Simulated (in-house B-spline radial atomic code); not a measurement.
# At¹⁰⁺: ionisation energy by several methods

One table from this session's results is given with a row withheld; the runs are named, their logs left out.

Program: in-house B-spline radial atomic code version 1. Level of theory: non-relativistic, several functionals, spin-polarised; spherical all-electron atom at the radial basis limit. These are calculated values, not measurements, unless marked.

**The system**

```
element       : astatine (Z = 85)
charge        : +10
electrons     : 75
configuration : [Xe] 4f14 5d7
nucleus       : point
```

The outer shells:

[Xe] 4f14 5d7
```
[Xe] core
4f [↑↓][↑↓][↑↓][↑↓][↑↓][↑↓][↑↓]
5d [↑↓][↑↓][↑ ][↑ ][↑ ]
```

Where spins are not typed, each open shell is filled with up spins first.

The first run:

Settings of the run:

```ini
Z = 85
electrons = 75.0
configuration = [Xe] 4f14 5d7
hamiltonian = nr
method = r2scan
spin_polarised = True
```

Among the steps run: r2SCAN, a meta-GGA; exchange-only LDA; Hartree-Fock; SCAN, a meta-GGA; revTPSS, a meta-GGA; BP86, a GGA.

One table of the session follows, with a row left open; its other results are not shown here.

| method | ΔSCF (eV) |
| --- | --- |
| exchange-only LDA | 193.20 |
| BP86 | 195.24 |
| r2SCAN | 194.98 |
| SCAN | ? |
| revTPSS | 195.10 |
| Hartree-Fock | 193.51 |

**Question.** Estimate the row for SCAN.

The run gave: ΔSCF (eV): 194.92. In the column «ΔSCF (eV)» it lies between Hartree-Fock (193.51) and r2SCAN (194.98).

Members of this set that are not shown: 12 used exact exchange with fractional occupations of an open shell, which is unsound here.

Caveats from the session: These runs leave out relativity, which matters at this nuclear charge.

Cost: 6 timed runs behind this took 0.21 to 0.41 s of wall time each (median 0.37 s), on one thread (processor not recorded).
